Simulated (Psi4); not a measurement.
# BHSClF (SMILES FB(S)Cl): UHF/jun-cc-pVDZ

What is the vertical ionisation energy of BHSClF at UHF/jun-cc-pVDZ? 

The results are computed with Psi4 1.11.

4 further runs of the same task are left out: 4 set aside as unsound or not needed.

## Step 1: The molecule

BHSClF: 5 atoms, total charge 0, spin state singlet. As SMILES, `FB(S)Cl`. Geometry: relaxed at PBE0-D4/def2-TZVP. This is one conformer, not always the lowest.

Bond lengths: F1–B2 1.319 Å, B2–S3 1.794 Å, B2–Cl4 1.749 Å, S3–H5 1.344 Å. Angles: F1–B2–S3 121.9°, F1–B2–Cl4 118.8°, S3–B2–Cl4 119.3°, B2–S3–H5 95.1°.

## Step 2: The energy at UHF/jun-cc-pVDZ

The input, bclfhs.py:

```python
import psi4

psi4.set_memory('1600 MB')
psi4.set_num_threads(1)
psi4.core.set_output_file('psi4.out', False)

mol = psi4.geometry("""
0 1
F     -0.530000    -1.166500     0.714900
B     -0.425100    -0.151000    -0.119600
S      1.059600     0.851000    -0.211000
Cl    -1.776300     0.224400    -1.165000
H      1.721700     0.168500     0.739200
units angstrom
""")

psi4.set_options({
    'basis': 'jun-cc-pVDZ',
    'reference': 'uhf',
    'scf_type': 'direct',
})

e_tot = psi4.energy("scf")
print(f'scf energy: {e_tot:.10f} Eh')
```

The run is started by

```
$ python bclfhs.py
```

psi4.out:

```text
[...]
  Running in c1 symmetry.
[...]
  Nuclear repulsion =  184.437112351664581
[...]
  Multiplicity = 1
[...]
  Nalpha       = 24
  Nbeta        = 24
[...]
    Number of basis functions: 85
[...]
   @DF-UHF iter   1:  -981.82671416437074   -4.57943e-01   3.98249e-03 DIIS/ADIIS
[...]
   @UHF iter  12:  -981.88711178463632   -5.65421e-09   2.14399e-07 DIIS
[...]
   @S^2 Observed:                5.329070518E-14
[...]
    Orbital Energies [Eh]
    ---------------------
    Alpha Occupied:
       1A   -104.849003     2A    -91.984562     3A    -26.344641
       4A    -10.578357     5A     -8.990043     6A     -8.045564
       7A     -8.043065     8A     -8.042770     9A     -7.762896
      10A     -6.671847    11A     -6.670532    12A     -6.668901
      13A     -1.658870    14A     -1.137199    15A     -1.015489
      16A     -0.809768    17A     -0.726321    18A     -0.712151
      19A     -0.659380    20A     -0.559023    21A     -0.503556
      22A     -0.501068    23A     -0.478533    24A     -0.414490
    Alpha Virtual:
      25A      0.044958    26A      0.057280    27A      0.058168
[...]
  @UHF Final Energy:  -981.88711178463632
   => Energetics <=
    Nuclear Repulsion Energy =            184.4371123516645810
    One-Electron Energy =               -1724.9923888399866883
    Two-Electron Energy =                 558.6681647036857612
    Total Energy =                       -981.8871117846363177
  UHF NO Occupations:
  HONO-2 :   22  A 2.0000000
  HONO-1 :   23  A 2.0000000
[...]
 Multipole Moments:
 ------------------------------------------------------------------------------------
     Multipole            Electronic (a.u.)      Nuclear  (a.u.)        Total (a.u.)
 ------------------------------------------------------------------------------------
 L = 1.  Multiply by 2.5417464519 to convert [e a0] to [Debye]
 Dipole X            :         -2.9276696            3.3949842            0.4673146
 Dipole Y            :         -1.4319377            1.4345763            0.0026386
 Dipole Z            :         -0.2971953            0.5429553            0.2457599
 Magnitude           :                                                    0.5280036
[...]
```

Standard output:

```text
scf energy: -981.8871117846 Eh
```

Run time: 11 s. Hardware: 1 thread of AMD EPYC 9B45 (Zen 5), shared host; peak memory 0.28 GiB.

## Step 3: The doublet cation at the same level

The input, input.json:

```json
{
 "schema_name": "qcschema_input",
 "schema_version": 1,
 "molecule": {
  "schema_name": "qcschema_molecule",
  "schema_version": 2,
  "symbols": ["F", "B", "S", "Cl", "H"],
  "geometry": [-1.00155485, -2.20436552, 1.35096521, -0.80332258, -0.28534864, -0.22601124, 2.0023538, 1.60815693, -0.39873221, -3.35672052, 0.42405454, -2.20153094, 3.25354147, 0.31841885, 1.39688555],
  "molecular_charge": 1,
  "molecular_multiplicity": 2
 },
 "driver": "energy",
 "model": {
  "method": "hf",
  "basis": "jun-cc-pVDZ"
 },
 "keywords": {
  "reference": "uhf",
  "scf_type": "direct"
 }
}
```

The run is started by

```
$ psi4 --qcschema input.json -n 1 --memory 1600MB
```

stdout:

```text
[...]
  Running in c1 symmetry.
[...]
  Nuclear repulsion =  184.437112368084115
[...]
  Multiplicity = 2
[...]
  Nalpha       = 24
  Nbeta        = 23
[...]
    Number of basis functions: 85
[...]
   @DF-UHF iter   1:  -981.42818358867794   -5.94123e-02   4.43547e-03 DIIS/ADIIS
[...]
   @UHF iter  15:  -981.52089164734184   -7.04972e-09   3.14605e-07 DIIS
[...]
   @S^2 Observed:                7.616704666E-01
[...]
    Orbital Energies [Eh]
    ---------------------
    Alpha Occupied:
       1A   -105.052073     2A    -92.344063     3A    -26.552218
       4A    -10.779370     5A     -9.347472     6A     -8.246142
       7A     -8.244923     8A     -8.243178     9A     -7.998988
      10A     -7.042838    11A     -7.024561    12A     -7.022793
      13A     -1.862814    14A     -1.378268    15A     -1.324035
      16A     -1.016583    17A     -0.940421    18A     -0.926895
      19A     -0.915403    20A     -0.822074    21A     -0.805642
      22A     -0.763991    23A     -0.687032    24A     -0.676588
    Alpha Virtual:
      25A     -0.124319    26A     -0.121753    27A     -0.094087
[...]
  @UHF Final Energy:  -981.52089164734184
   => Energetics <=
    Nuclear Repulsion Energy =            184.4371123680841151
    One-Electron Energy =               -1712.9151623625562024
    Two-Electron Energy =                 546.9571583471301892
    Total Energy =                       -981.5208916473418412
  UHF NO Occupations:
  HONO-2 :   22  A 1.9993710
  HONO-1 :   23  A 1.9955237
[...]
 Multipole Moments:
 ------------------------------------------------------------------------------------
     Multipole            Electronic (a.u.)      Nuclear  (a.u.)        Total (a.u.)
 ------------------------------------------------------------------------------------
 L = 1.  Multiply by 2.5417464519 to convert [e a0] to [Debye]
 Dipole X            :         -1.1164275            3.3949842            2.2785566
 Dipole Y            :         -0.5689347            1.4345763            0.8656416
 Dipole Z            :         -0.0934595            0.5429553            0.4494957
 Magnitude           :                                                    2.4785484
[...]
```

The result, in JSON:

```text
{
 "driver": "energy",
 "model": {
  "method": "hf",
  "basis": "jun-cc-pVDZ"
 },
 "success": true,
 "return_result": -981.5208916473418,
 "properties": {
  "calcinfo_nbasis": 85,
  "calcinfo_nmo": 85,
  "calcinfo_nalpha": 24,
  "calcinfo_nbeta": 23,
  "calcinfo_natom": 5,
  "nuclear_repulsion_energy": 184.43711236808412,
  "return_energy": -981.5208916473418,
  "scf_one_electron_energy": -1712.9151623625562,
  "scf_two_electron_energy": 546.9571583471302,
  "scf_dipole_moment": [2.2785566266846544, 0.8656415957664931, 0.4494957311811314],
  "scf_total_energy": -981.5208916473418,
  "scf_iterations": 15
 }
}
```

Run time: 15 s. Hardware: 1 thread of AMD EPYC 9B45 (Zen 5), shared host; peak memory 0.28 GiB.

## Step 4: Results

Level: UHF/jun-cc-pVDZ.

| quantity | value |
| --- | --- |
| singlet BHSClF: total energy | -981.88711 Eh |
| singlet BHSClF: dipole moment | 1.34 D |
| singlet BHSClF: HOMO energy | -11.28 eV |
| singlet BHSClF: LUMO energy | 1.22 eV |
| singlet BHSClF: HOMO–LUMO gap | 12.50 eV |
| doublet cation: total energy | -981.52089 Eh |
| doublet cation: HOMO energy (highest over α and β) | -18.37 eV |
| doublet cation: LUMO energy (lowest over α and β) | -8.82 eV |
| doublet cation: ⟨S²⟩ | 0.762 |
| vertical ionisation energy (to the doublet cation) | 9.965 eV |

**Reading.** The vertical ionisation energy comes to 9.97 eV (962 kJ/mol). −ε(HOMO) before ionisation, 11.28 eV, is 1.31 eV above this ionisation energy.
